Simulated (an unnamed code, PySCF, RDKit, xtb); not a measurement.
# C8H6BF3Se: ranking a sample of isomers, part 2 of 3

A sample of isomers of C8H6BF3Se is drawn. Aim: find which of them has the lowest free energy at 298.15 K, then its properties. The sample is small against all isomers, and the most stable one of this formula need not be in it. One structure proposed beforehand is put among the starts (marked given), to see whether the search confirms or beats it.

xtb, the unnamed code and PySCF; isolated molecules. The steps go on from the part before.

## 6. Third filter: density-functional geometries

3 candidates are relaxed at r2SCAN-D4/def2-SVP (chosen among the lowest in one piece). The first, c554a:

The input, input.yaml:

```yaml
crystal:
  periodic: [false, false, false]
  atoms:
    - {symbol: C, position_ang: [-4.691370, 0.539980, 0.007390]}
    - {symbol: C, position_ang: [-3.265670, 0.318170, -0.005360]}
    - {symbol: C, position_ang: [-2.071410, 0.132400, -0.011400]}
    - {symbol: C, position_ang: [-0.009070, -1.527790, -0.007130]}
    - {symbol: C, position_ang: [1.316260, -1.833670, -0.003080]}
    - {symbol: C, position_ang: [2.371230, -0.884390, -0.009600]}
    - {symbol: C, position_ang: [2.215590, 0.463920, -0.031270]}
    - {symbol: C, position_ang: [3.433200, 1.334320, 0.000980]}
    - {symbol: B, position_ang: [-0.592080, -0.120970, -0.016380]}
    - {symbol: F, position_ang: [4.453100, 0.840000, -0.718430]}
    - {symbol: F, position_ang: [3.908390, 1.497310, 1.251970]}
    - {symbol: F, position_ang: [3.194080, 2.567540, -0.470330]}
    - {symbol: Se, position_ang: [0.600050, 1.392940, -0.033100]}
    - {symbol: H, position_ang: [-4.930800, 1.477850, -0.493630]}
    - {symbol: H, position_ang: [-5.044170, 0.591640, 1.037610]}
    - {symbol: H, position_ang: [-5.204180, -0.277700, -0.499210]}
    - {symbol: H, position_ang: [-0.692390, -2.369090, -0.000920]}
    - {symbol: H, position_ang: [1.626540, -2.871230, 0.006930]}
    - {symbol: H, position_ang: [3.382720, -1.271230, -0.005040]}
basis:
  gaussian:
    orbitals: def2-SVP
magnetization:
  spin_polarized: false
  initial_magnetization: 0
hamiltonian:
  xc: {name: r2SCAN}
  dispersion: d4
scf:
  lower_state_search: "off"
relax:
  f_tol: 0.006
```

The run is started by

```bash
dft run input.yaml --threads 8 --pin off --max-ram 13920MiB --events-out events.jsonl --progress --plain --runs-dir runs
```

Log:

```text
Warning: RAYON_NUM_THREADS=8 ignored (pool sized by the plan → 8); use --threads N
The last accepted step is kept in runs//last_step.txt (removed where the run ends without a failure and the disk answers)
Functional definition: r2SCAN
  name "r2SCAN"
  parameter k0 = 0.174
  parameter k1 = 0.065
  parameter a1 = 4.9479
  exchange = r2scan_x(k0 = k0, k1 = k1, a1 = a1)
  correlation = r2scan_c
these checks for a lower state are left out or cut short: stability, starts, cluster_reference, orbital_swaps, neighbouring_geometries, increment
2556 factors; their error is unknown
mean field evaluation 1: about -82519.2092 eV, gradient 8.8e1 eV
mean field evaluation 2: about -82447.1548 eV, gradient 1.8e2 eV
mean field evaluation 4: about -82536.7234 eV, gradient 3.5e1 eV
mean field evaluation 8: about -82540.1969 eV, gradient 7.5e-1 eV
mean field evaluation 16: about -82539.9998 eV, gradient 4.8e-3 eV
mean field -82539.99981249 eV, -3033.2890454877 hartree, gradient 5.9e-6 eV, S^2 0.000000; 0 other end points of the search recorded, 0 dependent functions left out
the calculation of the forces begins
reference -82539.99982453 eV, -3033.2890459302 hartree; 60, 60 occupied and 170, 170 virtual orbitals, 2556 factors
relax step   1: F+E_penalty+E_count = -82540.16540282 eV  Δ(F+E_penalty+E_count) = +0.000e0 eV  max|allowed force component| = 1.445e0 eV/Å  Δτ_max = 0.0000 Å  (23 SCF iters, accepted)
these checks for a lower state are left out or cut short: stability, starts, cluster_reference, orbital_swaps, neighbouring_geometries, increment
2556 factors; their error is unknown
mean field evaluation 32: about -82540.0797 eV, gradient 1.8e-3 eV
mean field -82540.07968786 eV, -3033.2919808535 hartree, gradient 1.9e-6 eV, S^2 0.000000; 0 other end points of the search recorded, 0 dependent functions left out
the calculation of the forces begins
reference -82540.07970000 eV, -3033.2919812994 hartree; 60, 60 occupied and 170, 170 virtual orbitals, 2556 factors
relax step   2: F+E_penalty+E_count = -82540.24420367 eV  Δ(F+E_penalty+E_count) = -7.880e-2 eV  max|allowed force component| = 2.856e-1 eV/Å  Δτ_max = 0.0675 Å  (23 SCF iters, accepted)
these checks for a lower state are left out or cut short: stability, starts, cluster_reference, orbital_swaps, neighbouring_geometries, increment
2556 factors; their error is unknown
mean field -82540.08703496 eV, -3033.2922508543 hartree, gradient 2.1e-6 eV, S^2 0.000000; 0 other end points of the search recorded, 0 dependent functions left out
the calculation of the forces begins
reference -82540.08704713 eV, -3033.2922513015 hartree; 60, 60 occupied and 170, 170 virtual orbitals, 2556 factors
relax step   3: F+E_penalty+E_count = -82540.25141090 eV  Δ(F+E_penalty+E_count) = -7.207e-3 eV  max|allowed force component| = 1.127e-1 eV/Å  Δτ_max = 0.0440 Å  (23 SCF iters, accepted)
[... from here on, the SCF cycles and remarks between the steps are left out ...]
relax step   4: F+E_penalty+E_count = -82540.25292711 eV  Δ(F+E_penalty+E_count) = -1.516e-3 eV  max|allowed force component| = 3.461e-2 eV/Å  Δτ_max = 0.0211 Å  (22 SCF iters, accepted)
relax step   5: F+E_penalty+E_count = -82540.25447886 eV  Δ(F+E_penalty+E_count) = -1.552e-3 eV  max|allowed force component| = 4.827e-2 eV/Å  Δτ_max = 0.0313 Å  (23 SCF iters, accepted)
relax step   6: F+E_penalty+E_count = -82540.25754591 eV  Δ(F+E_penalty+E_count) = -3.067e-3 eV  max|allowed force component| = 2.169e-1 eV/Å  Δτ_max = 0.1456 Å  (21 SCF iters, accepted)
relax step   7: F+E_penalty+E_count = -82540.25991917 eV  Δ(F+E_penalty+E_count) = -2.373e-3 eV  max|allowed force component| = 1.353e-1 eV/Å  Δτ_max = 0.0155 Å  (24 SCF iters, accepted)
relax step   8: F+E_penalty+E_count = -82540.26179560 eV  Δ(F+E_penalty+E_count) = -1.876e-3 eV  max|allowed force component| = 3.219e-1 eV/Å  Δτ_max = 0.1734 Å  (29 SCF iters, accepted)
relax step   9: F+E_penalty+E_count = -82540.14745224 eV  Δ(F+E_penalty+E_count) = +1.143e-1 eV  max|allowed force component| = 1.152e0 eV/Å  Δτ_max = 0.2000 Å  (30 SCF iters, rejected (line search))
relax step  10: F+E_penalty+E_count = -82540.26942472 eV  Δ(F+E_penalty+E_count) = -7.629e-3 eV  max|allowed force component| = 1.986e-1 eV/Å  Δτ_max = 0.1000 Å  (22 SCF iters, accepted)
relax step  11: F+E_penalty+E_count = -82540.27191702 eV  Δ(F+E_penalty+E_count) = -2.492e-3 eV  max|allowed force component| = 1.706e-1 eV/Å  Δτ_max = 0.0523 Å  (22 SCF iters, accepted)
relax step  12: F+E_penalty+E_count = -82540.27321912 eV  Δ(F+E_penalty+E_count) = -1.302e-3 eV  max|allowed force component| = 7.866e-2 eV/Å  Δτ_max = 0.0099 Å  (24 SCF iters, accepted)
relax step  13: F+E_penalty+E_count = -82540.27439797 eV  Δ(F+E_penalty+E_count) = -1.179e-3 eV  max|allowed force component| = 5.260e-2 eV/Å  Δτ_max = 0.0436 Å  (22 SCF iters, accepted)
relax step  14: F+E_penalty+E_count = -82540.27430804 eV  Δ(F+E_penalty+E_count) = +8.994e-5 eV  max|allowed force component| = 2.308e-1 eV/Å  Δτ_max = 0.1104 Å  (21 SCF iters, rejected (line search))
relax step  15: F+E_penalty+E_count = -82540.27146823 eV  Δ(F+E_penalty+E_count) = +2.930e-3 eV  max|allowed force component| = 2.116e-1 eV/Å  Δτ_max = 0.0552 Å  (22 SCF iters, rejected (line search))
relax step  16: F+E_penalty+E_count = -82540.27517798 eV  Δ(F+E_penalty+E_count) = -7.800e-4 eV  max|allowed force component| = 1.660e-2 eV/Å  Δτ_max = 0.0269 Å  (23 SCF iters, accepted)
relax step  17: F+E_penalty+E_count = -82540.27583807 eV  Δ(F+E_penalty+E_count) = -6.601e-4 eV  max|allowed force component| = 1.441e-1 eV/Å  Δτ_max = 0.0976 Å  (20 SCF iters, accepted)
relax step  18: F+E_penalty+E_count = -82540.27648064 eV  Δ(F+E_penalty+E_count) = -6.426e-4 eV  max|allowed force component| = 4.165e-2 eV/Å  Δτ_max = 0.0070 Å  (23 SCF iters, accepted)
relax step  19: F+E_penalty+E_count = -82540.27676036 eV  Δ(F+E_penalty+E_count) = -2.797e-4 eV  max|allowed force component| = 2.454e-2 eV/Å  Δτ_max = 0.0125 Å  (23 SCF iters, accepted)
relax step  20: F+E_penalty+E_count = -82540.27704291 eV  Δ(F+E_penalty+E_count) = -2.825e-4 eV  max|allowed force component| = 1.822e-2 eV/Å  Δτ_max = 0.0331 Å  (22 SCF iters, accepted)
relax step  21: F+E_penalty+E_count = -82540.27717006 eV  Δ(F+E_penalty+E_count) = -1.272e-4 eV  max|allowed force component| = 4.595e-2 eV/Å  Δτ_max = 0.0373 Å  (22 SCF iters, accepted)
relax step  22: F+E_penalty+E_count = -82540.27725820 eV  Δ(F+E_penalty+E_count) = -8.813e-5 eV  max|allowed force component| = 2.168e-2 eV/Å  Δτ_max = 0.0038 Å  (24 SCF iters, accepted)
relax step  23: F+E_penalty+E_count = -82540.27730459 eV  Δ(F+E_penalty+E_count) = -4.639e-5 eV  max|allowed force component| = 6.001e-3 eV/Å  Δτ_max = 0.0083 Å  (23 SCF iters, accepted)
relax step  24: F+E_penalty+E_count = -82540.27731850 eV  Δ(F+E_penalty+E_count) = -1.391e-5 eV  max|allowed force component| = 6.436e-3 eV/Å  Δτ_max = 0.0089 Å  (23 SCF iters, accepted)
relax step  25: F+E_penalty+E_count = -82540.27732182 eV  Δ(F+E_penalty+E_count) = -3.317e-6 eV  max|allowed force component| = 7.834e-3 eV/Å  Δτ_max = 0.0116 Å  (23 SCF iters, accepted)
these checks for a lower state are left out or cut short: stability, starts, cluster_reference, orbital_swaps, neighbouring_geometries, increment
2556 factors; their error is unknown
mean field -82540.11298084 eV, -3033.2932043479 hartree, gradient 2.0e-6 eV, S^2 0.000000; 0 other end points of the search recorded, 0 dependent functions left out
the calculation of the forces begins
reference -82540.11299297 eV, -3033.2932047935 hartree; 60, 60 occupied and 170, 170 virtual orbitals, 2556 factors
relax step  26: F+E_penalty+E_count = -82540.27732857 eV  Δ(F+E_penalty+E_count) = -6.753e-6 eV  max|allowed force component| = 3.112e-3 eV/Å  Δτ_max = 0.0033 Å  (24 SCF iters, accepted)
Total energy: -82540.27734070 eV, -3033.2992444611 hartree
Atom 0 at    -4.704737     0.614803     0.077726 Å, force    -0.000262    -0.000168     0.000097 eV/Å
Atom 1 at    -3.287012     0.317275     0.042638 Å, force     0.000231     0.000680    -0.001347 eV/Å
Atom 2 at    -2.087642     0.062845     0.016065 Å, force    -0.000346    -0.000481     0.003112 eV/Å
Atom 3 at     0.023308    -1.623708    -0.108277 Å, force    -0.000547     0.000886    -0.001136 eV/Å
Atom 4 at     1.372659    -1.880560    -0.133904 Å, force     0.001544     0.000751    -0.002102 eV/Å
Atom 5 at     2.414367    -0.902140    -0.077726 Å, force     0.000881     0.000171     0.000739 eV/Å
Atom 6 at     2.237444     0.449284     0.010824 Å, force    -0.000451     0.000266     0.000200 eV/Å
Atom 7 at     3.418882     1.384754     0.062734 Å, force     0.000015     0.000068    -0.000383 eV/Å
Atom 8 at    -0.606646    -0.239524    -0.014133 Å, force    -0.000038    -0.000043    -0.002338 eV/Å
Atom 9 at     4.587271     0.726053     0.016720 Å, force    -0.000843     0.000261    -0.000175 eV/Å
Atom 10 at     3.413292     2.117396     1.189963 Å, force     0.000156    -0.000465    -0.000748 eV/Å
Atom 11 at     3.403090     2.249805    -0.966290 Å, force     0.000103     0.000129     0.000528 eV/Å
Atom 12 at     0.576838     1.309141     0.077686 Å, force     0.001004    -0.000156     0.001135 eV/Å
Atom 13 at    -4.932613     1.541588    -0.473787 Å, force    -0.000025    -0.000082    -0.000163 eV/Å
Atom 14 at    -5.047454     0.754518     1.116532 Å, force    -0.000070     0.000147    -0.000193 eV/Å
Atom 15 at    -5.299569    -0.201245    -0.363691 Å, force     0.000029    -0.000099    -0.000032 eV/Å
Atom 16 at    -0.640540    -2.495474    -0.160972 Å, force    -0.000576    -0.000951     0.001803 eV/Å
Atom 17 at     1.712480    -2.921019    -0.203789 Å, force    -0.000217    -0.000808     0.000118 eV/Å
Atom 18 at     3.446602    -1.263793    -0.108319 Å, force    -0.000588    -0.000105     0.000884 eV/Å
Dipole moment:    -0.525434    -0.365561    -0.014054 e Å
Checks for a lower state left out: stability, starts, cluster_reference, orbital_swaps, neighbouring_geometries, increment
```

Wall time 87 s (8 threads of Arm Neoverse V1, shared host); peak memory 0.45 GiB.

Energy change by step (eV): 0.0000, -0.0788, -0.0860, -0.0875, -0.0891, -0.0921, -0.0945, -0.0964, 0.0180, -0.1040, -0.1065, -0.1078, -0.1090, -0.1089, -0.1061, -0.1098, -0.1104, -0.1111, -0.1114, -0.1116, -0.1118, -0.1119, -0.1119, -0.1119, -0.1119, -0.1119.

After the run. Some bond lengths: C1–C2 1.449 Å, C2–C3 1.226 Å, C4–C5 1.374 Å, C5–C6 1.430 Å, C6–C7 1.366 Å, C7–C8 1.508 Å, C3–B9 1.512 Å, C4–B9 1.524 Å, C8–F10 1.342 Å, C8–F11 1.344 Å, C8–F12 1.344 Å, C7–Se13 1.871 Å, B9–Se13 1.951 Å, C1–H14 1.102 Å, C1–H15 1.103 Å, C1–H16 1.102 Å. Some angles: C1–C2–C3 179.8°, C2–C3–B9 179.6°, C4–C5–C6 125.9°, C5–C4–B9 125.2°, C5–C6–C7 125.8°, C6–C7–C8 121.0°, C6–C7–Se13 124.9°, C8–C7–Se13 114.1°, C7–C8–F10 112.1°, C7–C8–F11 111.3°.

## 7. After refinement

```tsv
label	spin	r2SCAN-D4/def2-SVP (kcal/mol)	r2SCAN-D4/def2-SVP, relaxed (kcal/mol)	time
c554a	singlet	0.0	0.0	87 s
c463a	singlet	0.3	0.7	74 s
c209c	singlet	3.2	3.7	73 s
```

c554a: Some bond lengths: C1–C2 1.449 Å, C2–C3 1.226 Å, C4–C5 1.374 Å, C5–C6 1.430 Å, C6–C7 1.366 Å, C7–C8 1.508 Å, C3–B9 1.512 Å, C4–B9 1.524 Å, C8–F10 1.342 Å, C8–F11 1.344 Å, C8–F12 1.344 Å, C7–Se13 1.871 Å, B9–Se13 1.951 Å, C1–H14 1.102 Å, C1–H15 1.103 Å, C1–H16 1.102 Å. Some angles: C1–C2–C3 179.8°, C2–C3–B9 179.6°, C4–C5–C6 125.9°, C5–C4–B9 125.2°, C5–C6–C7 125.8°, C6–C7–C8 121.0°, C6–C7–Se13 124.9°, C8–C7–Se13 114.1°, C7–C8–F10 112.1°, C7–C8–F11 111.3°.

c463a: Some bond lengths: C1–C2 1.520 Å, C2–C3 1.450 Å, C3–C4 1.225 Å, C5–C6 1.378 Å, C6–C7 1.429 Å, C7–C8 1.367 Å, C4–B9 1.517 Å, C5–B9 1.519 Å, C1–F10 1.345 Å, C1–F11 1.339 Å, C1–F12 1.339 Å, C8–Se13 1.857 Å, B9–Se13 1.951 Å, C2–H14 1.104 Å, C2–H15 1.104 Å, C5–H16 1.097 Å. Some angles: C1–C2–C3 113.6°, C2–C1–F10 109.9°, C2–C1–F11 111.7°, C2–C1–F12 111.7°, F10–C1–F11 107.7°, F10–C1–F12 107.7°, F11–C1–F12 107.9°, C2–C3–C4 179.9°, C3–C4–B9 179.1°, C5–C6–C7 125.9°.

c209c: Some bond lengths: C1–C2 1.497 Å, C2–C3 1.312 Å, C3–C4 1.314 Å, C5–C6 1.376 Å, C6–C7 1.431 Å, C7–C8 1.365 Å, C4–B9 1.563 Å, C5–B9 1.518 Å, C1–F10 1.338 Å, C1–F11 1.348 Å, C1–F12 1.346 Å, C8–Se13 1.859 Å, B9–Se13 1.946 Å, C2–H14 1.097 Å, C4–H15 1.100 Å, C5–H16 1.099 Å. Some angles: C1–C2–C3 122.9°, C2–C1–F10 112.5°, C2–C1–F11 110.8°, C2–C1–F12 111.3°, F10–C1–F11 107.6°, F10–C1–F12 107.8°, F11–C1–F12 106.5°, C2–C3–C4 176.9°, C3–C4–B9 120.8°, C5–C6–C7 125.8°.

## 8. Vibrations and thermal terms

The lowest few in one piece go on as finalists. In this search the thermal terms come from GFN2-xTB at its own nearest minimum. The first, c554a:

The input, start.xyz:

```xyz
19
c554a
C     -4.704737     0.614803     0.077726
C     -3.287012     0.317275     0.042638
C     -2.087642     0.062845     0.016065
C      0.023308    -1.623708    -0.108277
C      1.372659    -1.880560    -0.133904
C      2.414367    -0.902140    -0.077726
C      2.237444     0.449284     0.010824
C      3.418882     1.384754     0.062734
B     -0.606646    -0.239524    -0.014133
F      4.587271     0.726053     0.016720
F      3.413292     2.117396     1.189963
F      3.403090     2.249805    -0.966290
Se     0.576838     1.309141     0.077686
H     -4.932613     1.541588    -0.473787
H     -5.047454     0.754518     1.116532
H     -5.299569    -0.201245    -0.363691
H     -0.640540    -2.495474    -0.160972
H      1.712480    -2.921019    -0.203789
H      3.446602    -1.263793    -0.108319
```

The run is started by

```bash
xtb start.xyz --gfn 2 --ohess tight
```

Log, shortened:

```text
[...]
         ::                     SUMMARY                     ::
         :::::::::::::::::::::::::::::::::::::::::::::::::::::
         :: total energy             -38.732837329551 Eh    ::
         :: gradient norm              0.000206287381 Eh/a0 ::
         :: HOMO-LUMO gap              2.495471672680 eV    ::
         ::.................................................::
         :: SCC energy               -39.177832837121 Eh    ::
         :: -> isotropic ES            0.065049381254 Eh    ::
         :: -> anisotropic ES         -0.000084801038 Eh    ::
         :: -> anisotropic XC         -0.004779618613 Eh    ::
         :: -> dispersion             -0.017114648216 Eh    ::
         :: repulsion energy           0.444995507570 Eh    ::
         :: add. restraining           0.000000000000 Eh    ::
         :: total charge               0.000000000000 e     ::
         :::::::::::::::::::::::::::::::::::::::::::::::::::::
[...]
          | TOTAL ENERGY              -38.732837329540 Eh   |
          | TOTAL ENTHALPY            -38.599326117625 Eh   |
          | TOTAL FREE ENERGY         -38.656579967357 Eh   |
          | GRADIENT NORM               0.000206425727 Eh/α |
[...]
```

## 9. Thermal terms of the finalists

As xtb prints them, at 298.15 K, with its own treatment of low modes:

```tsv
label	SMILES	spin	lowest mode (cm⁻¹)	zero-point (kcal/mol)	G − E (kcal/mol)
c554a	CC#CB1C=CC=C(C(F)(F)F)[Se]1	singlet	13i	74.4	47.9
c463a	FC(F)(F)CC#CB1C=CC=C[Se]1	singlet	8	74.8	48.9
c209c	FC(F)(F)C=C=CB1C=CC=C[Se]1	singlet	15	74.1	48.4
```

c554a keeps an imaginary mode, a small one that points to a nearly free motion; the harmonic terms are rough for it.

## 10. Last filter: a higher level

Each finalist gets a single point at PBE0-D4/def2-TZVP.

c554a, PBE0-D4/def2-TZVP:

The input, input.yaml:

```yaml
crystal:
  periodic: [false, false, false]
  atoms:
    - {symbol: C, position_ang: [-4.704737, 0.614803, 0.077726]}
    - {symbol: C, position_ang: [-3.287012, 0.317275, 0.042638]}
    - {symbol: C, position_ang: [-2.087642, 0.062845, 0.016065]}
    - {symbol: C, position_ang: [0.023308, -1.623708, -0.108277]}
    - {symbol: C, position_ang: [1.372659, -1.880560, -0.133904]}
    - {symbol: C, position_ang: [2.414367, -0.902140, -0.077726]}
    - {symbol: C, position_ang: [2.237444, 0.449284, 0.010824]}
    - {symbol: C, position_ang: [3.418882, 1.384754, 0.062734]}
    - {symbol: B, position_ang: [-0.606646, -0.239524, -0.014133]}
    - {symbol: F, position_ang: [4.587271, 0.726053, 0.016720]}
    - {symbol: F, position_ang: [3.413292, 2.117396, 1.189963]}
    - {symbol: F, position_ang: [3.403090, 2.249805, -0.966290]}
    - {symbol: Se, position_ang: [0.576838, 1.309141, 0.077686]}
    - {symbol: H, position_ang: [-4.932613, 1.541588, -0.473787]}
    - {symbol: H, position_ang: [-5.047454, 0.754518, 1.116532]}
    - {symbol: H, position_ang: [-5.299569, -0.201245, -0.363691]}
    - {symbol: H, position_ang: [-0.640540, -2.495474, -0.160972]}
    - {symbol: H, position_ang: [1.712480, -2.921019, -0.203789]}
    - {symbol: H, position_ang: [3.446602, -1.263793, -0.108319]}
basis:
  gaussian: {orbitals: def2-TZVP}
hamiltonian: {xc: {name: PBE0}, dispersion: d4}
```

The run is started by

```bash
dft run input.yaml --threads 8 --pin off --max-ram 13920MiB --events-out events.jsonl --progress --plain --runs-dir runs
```

Log, shortened:

```text
Warning: RAYON_NUM_THREADS=8 ignored (pool sized by the plan → 8); use --threads N
Functional definition: PBE0
  name "PBE0"
[...]
2753 factors; their error is unknown
[...]
mean field -82550.13852157 eV, -3033.6616361742 hartree, gradient 2.9e-5 eV, S^2 0.000000; 0 other end points of the search recorded, 0 dependent functions left out
reference -82550.13856060 eV, -3033.6616376085 hartree; 60, 60 occupied and 396, 396 virtual orbitals, 2753 factors
Total energy: -82550.67156506 eV, -3033.6812251610 hartree
```

Wall time 9.9 s (8 threads of Arm Neoverse V1, shared host); peak memory 2.1 GiB.

## 11. c463a at PBE0-D4/def2-TZVP

The input, input.yaml:

```yaml
crystal:
  periodic: [false, false, false]
  atoms:
    - {symbol: C, position_ang: [-4.546909, -1.442503, -0.626607]}
    - {symbol: C, position_ang: [-3.417616, -1.614798, 0.375995]}
    - {symbol: C, position_ang: [-2.140035, -1.116364, -0.096002]}
    - {symbol: C, position_ang: [-1.060122, -0.696355, -0.492044]}
    - {symbol: C, position_ang: [1.582945, -0.193862, -0.243555]}
    - {symbol: C, position_ang: [2.782145, 0.288352, -0.720408]}
    - {symbol: C, position_ang: [2.994574, 0.888899, -1.999348]}
    - {symbol: C, position_ang: [2.037664, 1.081000, -2.956019]}
    - {symbol: B, position_ang: [0.268030, -0.169529, -1.003010]}
    - {symbol: F, position_ang: [-5.692256, -1.926666, -0.114025]}
    - {symbol: F, position_ang: [-4.301513, -2.099587, -1.767606]}
    - {symbol: F, position_ang: [-4.748950, -0.153579, -0.929360]}
    - {symbol: Se, position_ang: [0.251201, 0.599560, -2.795428]}
    - {symbol: H, position_ang: [-3.725440, -1.098558, 1.301959]}
    - {symbol: H, position_ang: [-3.358068, -2.691033, 0.614450]}
    - {symbol: H, position_ang: [1.598586, -0.625359, 0.765076]}
    - {symbol: H, position_ang: [3.669636, 0.216303, -0.079192]}
    - {symbol: H, position_ang: [4.010300, 1.225060, -2.236016]}
    - {symbol: H, position_ang: [2.289627, 1.551204, -3.911491]}
basis:
  gaussian:
    orbitals: def2-TZVP
hamiltonian:
  xc: {name: PBE0}
  dispersion: d4
```

The run is started by

```bash
dft run input.yaml --threads 8 --pin off --max-ram 13920MiB --events-out events.jsonl --progress --plain --runs-dir runs
```

Log, shortened:

```text
Warning: RAYON_NUM_THREADS=8 ignored (pool sized by the plan → 8); use --threads N
[... 2 set-up lines as earlier in the session ...]
[...]
2753 factors; their error is unknown
[...]
mean field -82550.18186603 eV, -3033.6632290536 hartree, gradient 6.9e-5 eV, S^2 0.000000; 0 other end points of the search recorded, 0 dependent functions left out
reference -82550.18190443 eV, -3033.6632304646 hartree; 60, 60 occupied and 396, 396 virtual orbitals, 2753 factors
Total energy: -82550.68824430 eV, -3033.6818381120 hartree
```

It took 9.6 s on 8 threads of Arm Neoverse V1, shared host; peak memory 2 GiB.

(Continued in part 3 of 3.)
